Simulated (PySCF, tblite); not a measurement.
**C₃H₁₀AsGeN: geometry, infrared bands and NMR shifts**

What infrared bands and NMR shifts should C₃H₁₀AsGeN (`C=[CH][Ge@H]([AsH2])[NH]C`) show?

Programs: tblite 0.8.0 and PySCF 2.14.0, with density-fitted response routines of our own. Each step states its level of theory. These are calculated values for one molecule in the gas phase, unless marked as measured. Atoms are numbered from 0 throughout.

### 1 Starting geometry

16 atoms, charge 0, multiplicity 1; geometry from: force field or distance geometry start.

Bonds of the start (Å): C0–C1 1.35, C1–Ge2 1.91, Ge2–As3 2.40, Ge2–N4 1.88, N4–C5 1.46, C0–H6 1.08, C0–H7 1.09, C1–H8 1.08, Ge2–H9 1.56, As3–H10 1.57, As3–H11 1.55, N4–H12 1.04, C5–H13 1.11, C5–H14 1.11, C5–H15 1.12.

### 2 Geometry optimisation with GFN2-xTB

What the job is given:

```
{"job": {"kind": "relax", "xc": "GFN2-xTB", "basis": "xTB"}, "charge": 0, "multiplicity": 1}
C      2.266600    -1.199900    -0.025300
C      1.396100    -0.706600    -0.931000
Ge    -0.115500     0.316400    -0.363100
As     0.619000     2.309800     0.753000
N     -1.181700    -0.708100     0.796000
C     -2.437000    -0.000000     1.037900
H      3.114800    -1.775400    -0.354100
H      2.118000    -1.016500     1.040800
H      1.562100    -0.902000    -1.977300
H     -0.954100     0.716000    -1.612700
H      1.562800     1.483100     1.698400
H      1.748000     2.536600    -0.289100
H     -1.417200    -1.588700     0.289900
H     -2.227500     0.965300     1.549600
H     -2.985900     0.192500     0.093500
H     -3.075800    -0.613400     1.718600
```

Run with:

```sh
$ OMP_NUM_THREADS=1 python probes_run.py task.json out
```

One launch serves the whole session: the jobs run in the order shown.

Log:

```text
step      E/eV     max force
  0    -508.35278    1.952
  1    -508.43198    1.500
  2    -508.47984    0.670
  3    -508.51320    0.371
  4    -508.53042    0.463
  5    -508.54925    0.434
  6    -508.55995    0.242
  7    -508.56609    0.177
  8    -508.57034    0.177
  9    -508.57409    0.221
 10    -508.57774    0.185
 11    -508.58139    0.159
 12    -508.58469    0.131
 13    -508.58801    0.153
 14    -508.59171    0.194
 15    -508.59526    0.176
 16    -508.59813    0.141
 17    -508.60049    0.122
 18    -508.60281    0.138
 19    -508.60509    0.129
 20    -508.60673    0.083
 21    -508.60770    0.071
 22    -508.60856    0.093
 23    -508.60979    0.108
 24    -508.61132    0.092
 25    -508.61274    0.088
 26    -508.61380    0.084
 27    -508.61469    0.084
 28    -508.61566    0.088
 29    -508.61671    0.078
 30    -508.61772    0.073
 31    -508.61873    0.071
 32    -508.61996    0.098
 33    -508.62142    0.121
 34    -508.62286    0.105
 35    -508.62401    0.082
 36    -508.62489    0.074
 37    -508.62568    0.065
 38    -508.62651    0.087
 39    -508.62735    0.085
 40    -508.62805    0.058
 41    -508.62850    0.043
 42    -508.62877    0.046
 43    -508.62903    0.045
 44    -508.62938    0.048
 45    -508.62973    0.051
 46    -508.62999    0.036
 47    -508.63012    0.034
 48    -508.63022    0.031
 49    -508.63033    0.034
 50    -508.63046    0.043
 51    -508.63057    0.035
 52    -508.63063    0.019
 53    -508.63068    0.017
 54    -508.63072    0.020
 55    -508.63078    0.028
 56    -508.63085    0.024
 57    -508.63091    0.023
 58    -508.63097    0.024
 59    -508.63104    0.025
 60    -508.63114    0.035
 61    -508.63128    0.035
 62    -508.63141    0.029
 63    -508.63152    0.027
 64    -508.63160    0.027
 65    -508.63171    0.030
 66    -508.63187    0.033
 67    -508.63208    0.038
 68    -508.63235    0.052
 69    -508.63264    0.050
 70    -508.63288    0.035
 71    -508.63306    0.033
 72    -508.63320    0.026
 73    -508.63330    0.024
 74    -508.63338    0.018
 75    -508.63344    0.017
 76    -508.63348    0.016
 77    -508.63351    0.014
 78    -508.63354    0.016
 79    -508.63358    0.016
 80    -508.63362    0.015
 81    -508.63366    0.013
 82    -508.63370    0.016
 83    -508.63377    0.020
 84    -508.63388    0.036
 85    -508.63405    0.049
 86    -508.63430    0.049
 87    -508.63458    0.036
 88    -508.63486    0.044
 89    -508.63512    0.046
 90    -508.63544    0.066
 91    -508.63585    0.076
 92    -508.63512    0.203
 93    -508.63659    0.047
 94    -508.63693    0.049
 95    -508.63693    0.208
 96    -508.63851    0.068
 97    -508.63907    0.068
 98    -508.63453    0.398
 99    -508.64027    0.040
100    -508.64084    0.035
101    -508.64095    0.181
102    -508.64178    0.033
103    -508.64201    0.039
104    -508.64245    0.086
105    -508.64275    0.055
106    -508.64346    0.039
107    -508.64400    0.044
108    -508.64463    0.066
109    -508.64504    0.049
110    -508.64533    0.090
111    -508.64553    0.092
112    -508.64574    0.027
113    -508.64583    0.033
114    -508.64602    0.054
115    -508.64623    0.055
116    -508.64647    0.040
117    -508.64671    0.038
118    -508.64692    0.027
119    -508.64700    0.027
120    -508.64707    0.028
121    -508.64712    0.023
122    -508.64727    0.020
123    -508.64731    0.017
124    -508.64739    0.022
125    -508.64744    0.023
126    -508.64750    0.019
127    -508.64755    0.017
128    -508.64759    0.013
129    -508.64762    0.011
130    -508.64763    0.012
131    -508.64766    0.013
132    -508.64769    0.015
133    -508.64775    0.018
134    -508.64782    0.021
135    -508.64792    0.024
136    -508.64802    0.022
137    -508.64811    0.022
138    -508.64818    0.018
139    -508.64823    0.013
140    -508.64826    0.013
141    -508.64830    0.015
142    -508.64836    0.019
143    -508.64844    0.022
144    -508.64855    0.020
145    -508.64864    0.018
146    -508.64870    0.014
147    -508.64874    0.013
148    -508.64877    0.012
149    -508.64880    0.014
150    -508.64883    0.016
151    -508.64886    0.016
152    -508.64889    0.015
153    -508.64894    0.018
154    -508.64902    0.021
155    -508.64911    0.022
156    -508.64920    0.025
157    -508.64930    0.022
158    -508.64940    0.019
159    -508.64947    0.016
160    -508.64954    0.015
161    -508.64957    0.012
162    -508.64959    0.008
```

The steps of the relaxation: (not every step is listed)

```csv
step,energy from step 0 (eV),largest force (eV/Å)
0,0.0000,1.9519
1,-0.0792,1.4995
2,-0.1271,0.6697
3,-0.1604,0.3711
4,-0.1776,0.4633
5,-0.1965,0.4344
6,-0.2072,0.2423
7,-0.2133,0.1772
8,-0.2176,0.1768
22,-0.2558,0.0932
36,-0.2721,0.0736
50,-0.2777,0.0428
64,-0.2788,0.0269
78,-0.2808,0.0158
92,-0.2823,0.2034
106,-0.2907,0.0395
120,-0.2943,0.0284
134,-0.2950,0.0214
148,-0.2960,0.0120
157,-0.2965,0.0222
158,-0.2966,0.0192
159,-0.2967,0.0158
160,-0.2968,0.0152
161,-0.2968,0.0122
162,-0.2968,0.0078
```

Distances of close pairs at the start and the end, largest changes first:

```csv
bond,before (Å),after (Å),change (Å)
As3–H10,1.571,1.500,-0.071
C1–Ge2,1.912,1.967,+0.055
As3–H11,1.553,1.502,-0.052
Ge2–N4,1.879,1.840,-0.038
N4–H12,1.043,1.011,-0.032
C0–C1,1.350,1.321,-0.028
C5–H15,1.117,1.093,-0.024
C5–H13,1.112,1.094,-0.018
```

The end geometry stands in the next job.

### 3 Harmonic vibrations with GFN2-xTB

What the job is given:

```
{"job": {"kind": "ir", "xc": "GFN2-xTB", "basis": "xTB"}, "charge": 0, "multiplicity": 1}
C      2.000857    -1.571368    -0.045657
C      1.560130    -0.660241    -0.894835
Ge    -0.020249     0.460214    -0.555780
As     0.293206     2.556882     0.575084
N     -1.082477    -0.567942     0.540439
C     -2.258766    -0.027861     1.191493
H      2.880297    -2.171829    -0.230789
H      1.481033    -1.756727     0.881837
H      2.100764    -0.481703    -1.816315
H     -0.675321     0.664441    -1.953501
H      1.120854     1.865586     1.617419
H      1.539855     2.824963    -0.217826
H     -1.264909    -1.499909     0.193474
H     -2.013965     0.965024     1.580231
H     -3.124480     0.072339     0.525867
H     -2.544427    -0.662925     2.033640
```

Log:

```text
mode    cm-1     km/mol
  1      45.9      0.20
  2      60.1      1.06
  3      73.3      0.76
  4      95.5      0.60
  5     106.1      0.54
  6     126.5      3.55
  7     162.3      5.71
  8     240.8      1.43
  9     267.0      1.34
 10     324.8     23.08
 11     457.7     12.96
 12     473.3    117.95
 13     533.9     10.63
 14     576.1    135.62
 15     616.7    125.56
 16     633.7    153.58
 17     657.2     16.77
 18     700.5    124.57
 19     910.8     18.33
 20     984.8      5.51
 21    1001.2    133.50
 22    1026.1     16.42
 23    1042.2     29.98
 24    1096.9     36.25
 25    1117.1     28.69
 26    1243.7      7.53
 27    1321.6     23.00
 28    1397.3      0.93
 29    1420.9      2.32
 30    1481.2      1.56
 31    1502.7      3.35
 32    1602.9    679.11
 33    1657.5     10.20
 34    1907.4    716.75
 35    1923.5    521.15
 36    2886.3     76.27
 37    2940.6     58.61
 38    2958.0     59.46
 39    3016.2     48.75
 40    3053.1     50.20
 41    3084.8     41.88
 42    3398.1     14.19
```

Which atoms move in the most intense modes:

```csv
cm⁻¹,km/mol,atoms
576,135.6,"H9 46 %, H10 29 %"
617,125.6,"H11 33 %, H10 19 %, H12 14 %, H9 14 %"
634,153.6,"H9 37 %, H12 28 %, N4 15 %"
700,124.6,"H9 53 %, H10 40 %"
1001,133.5,"H10 49 %, H11 49 %"
1603,679.1,H9 98 %
1907,716.8,H11 91 %
1924,521.1,H10 91 %
```

### 4 Nuclear shieldings: PBE0/pcSseg-1

Same as in step 3 but for these lines:

```diff
@@ -1,2 +1,2 @@
-{"job": {"kind": "ir", "xc": "GFN2-xTB", "basis": "xTB"}, "charge": 0, "multiplicity": 1}
+{"job": {"kind": "nmr", "xc": "PBE0", "basis": "pcSseg-1"}, "charge": 0, "multiplicity": 1}
 C      2.000857    -1.571368    -0.045657
```

Method: GIAO PBE0/pcSseg-1 NMR shielding, non-relativistic, gas phase.

Log:

```text
coarse grid: 60128 points
cycle   1  E = -4486.6270130812  dE = -1.100e+00  |g| = 1.149e+00  |ddm| = 3.710e+00
cycle   2  E = -4486.5675215677  dE =  5.949e-02  |g| = 1.142e+00  |ddm| = 1.202e+00
cycle   3  E = -4486.7169112871  dE = -1.494e-01  |g| = 2.140e-01  |ddm| = 8.920e-01
cycle   4  E = -4486.7251035628  dE = -8.192e-03  |g| = 7.435e-02  |ddm| = 2.179e-01
cycle   5  E = -4486.7261011429  dE = -9.976e-04  |g| = 1.509e-02  |ddm| = 6.570e-02
cycle   6  E = -4486.7261481236  dE = -4.698e-05  |g| = 4.097e-03  |ddm| = 1.511e-02
cycle   7  E = -4486.7261514769  dE = -3.353e-06  |g| = 1.747e-03  |ddm| = 4.226e-03
final grid: 124448 points
cycle   8  E = -4486.7261091483  dE =  1.313e-06  |g| = 2.923e-03  |ddm| = 4.638e-03
cycle   9  E = -4486.7261046187  dE =  4.530e-06  |g| = 5.108e-03  |ddm| = 6.219e-03
cycle  10  E = -4486.7261113207  dE = -6.702e-06  |g| = 2.401e-04  |ddm| = 3.944e-03
cycle  11  E = -4486.7261113347  dE = -1.398e-08  |g| = 4.141e-05  |ddm| = 2.456e-04
cycle  12  E = -4486.7261113350  dE = -2.774e-10  |g| = 8.320e-06  |ddm| = 3.763e-05
converged SCF energy = -4486.7261113350

GIAO shielding tensors (ppm)
atom      isotropic    diamagn.    paramagn.     s11        s22        s33       span
  0 C       47.091     255.793    -208.702    -78.894     49.266    170.900    249.793
  1 C       37.357     260.949    -223.592    -79.888     31.360    160.598    240.486
  2 Ge    1348.223    2755.897   -1407.674   1248.305   1326.972   1469.393    221.089
  3 As    1964.122    2878.530    -914.408   1811.983   1974.793   2105.591    293.608
  4 N      247.216     325.385     -78.169    204.437    234.670    302.540     98.103
  5 C      151.187     242.362     -91.175    128.720    140.812    184.029     55.309
  6 H       25.197      28.690      -3.492     22.117     24.530     28.946      6.829
  7 H       25.329      33.580      -8.250     21.118     23.508     31.361     10.243
  8 H       25.008      31.703      -6.694     22.696     24.147     28.183      5.488
  9 H       25.867      29.260      -3.393     19.431     20.500     37.671     18.240
 10 H       29.991      30.344      -0.353     22.179     25.388     42.404     20.225
 11 H       29.993      29.757       0.235     22.643     24.701     42.634     19.991
 12 H       32.121      35.266      -3.145     21.338     30.787     44.238     22.900
 13 H       29.046      29.518      -0.472     22.746     30.456     33.936     11.189
 14 H       28.756      27.919       0.836     23.680     25.834     36.753     13.073
 15 H       28.576      27.886       0.690     23.221     25.998     36.510     13.289
```

Run time: 42 s. Hardware: 1 thread of Arm Neoverse V1, shared host; peak memory 0.84 GiB.

The references, computed at this level on geometries of the same kind, shield at (ppm): 1H TMS 31.72, 13C TMS 186.9, 15N NH3 267.7, 73Ge GeMe4 1331, 75As AsH3 1989. Their shielding less the atom's gives the shift. The references are single molecules in the gas phase, so shifts against H2O, NH3, PH3, H3PO4 or CFCl3 are not on the usual liquid scales and can be off by tens of ppm. Shifts against hydride references such as AlH4− lie on their own scale. Atoms listed in one row are averaged.

```csv
atoms,environment,σ (ppm),δ (ppm)
C1,alkene CH,37.4,149.6
C0,terminal =CH2 carbon,47.1,139.8
C5,methyl carbon bonded to N,151.2,35.7
H8,hydrogen on an alkene CH,25.01,6.71
H6,hydrogen on a terminal =CH2 carbon,25.20,6.52
H7,hydrogen on a terminal =CH2 carbon,25.33,6.39
H9,"hydrogen on a germanium bonded to C, As, N",25.87,5.85
"H13, H14, H15",hydrogen on a methyl carbon bonded to N,28.79,2.92
"H10, H11",hydrogen on an arsenic bonded to Ge,29.99,1.73
H12,"hydrogen on a nitrogen bonded to C, Ge",32.12,-0.40
Ge2,"germanium bonded to C, As, N, H",1348,-17
As3,"arsenic bonded to Ge, 2 H",1964,25
N4,"nitrogen bonded to C, Ge, H",247.2,20.5
```

Charges from the same density, by scheme (e):

```csv
atoms,Mulliken,IAO,Hirshfeld,ESP fit
C0,-0.13,-0.28,-0.09,-0.19
C1,-0.51,-0.39,-0.14,-0.49
Ge2,0.80,0.70,0.33,0.57
As3,-0.29,-0.04,0.04,-0.23
N4,-0.75,-0.64,-0.25,-0.56
C5,-0.10,-0.29,-0.08,-0.17
```

Mayer bond orders: C0–C1 1.95, C1–Ge2 0.88, Ge2–As3 0.96, Ge2–N4 0.86, N4–C5 0.98.

### 5 What came out

```
                                                              quantity                                          value
                             strongest single infrared mode (GFN2-xTB)                          1907 cm⁻¹, 717 km/mol
                                          zero-point energy (GFN2-xTB)                                  71.7 kcal/mol
                                13C shifts against TMS (PBE0/pcSseg-1)                         149.6, 139.8, 35.7 ppm
1H shifts against TMS (PBE0/pcSseg-1, means over atoms taken as alike)  6.71, 6.52, 6.39, 5.85, 2.92, 1.73, -0.40 ppm
                             73Ge shifts against GeMe4 (PBE0/pcSseg-1)                                        -17 ppm
                              75As shifts against AsH3 (PBE0/pcSseg-1)                                         25 ppm
                                15N shifts against NH3 (PBE0/pcSseg-1)                                       20.5 ppm
```

In words: Relaxing lowered the energy by 0.297 eV in 162 steps; the close pair that moved most is As3–H10, from 1.571 to 1.500 Å. No mode is imaginary among the 42: a minimum at this level. The strongest single mode, at 1907 cm⁻¹, moves mainly H11. Unscaled tight-binding wavenumbers are off by several per cent, some by more. Its intensities can rank the bands wrongly. The most deshielded carbon is C1 (alkene CH), at 149.6 ppm: the olefinic region. H8 (hydrogen on an alkene CH) lies farthest downfield among hydrogen, at 6.71 ppm; attached to an sp2 carbon and in the plane of the double bond. At PBE0/pcSseg-1: The largest span, 294 ppm, is at As3, where the paramagnetic term is -914 ppm. Spin-orbit coupling is left out, which matters for shieldings and couplings at and beside the heavy atoms.
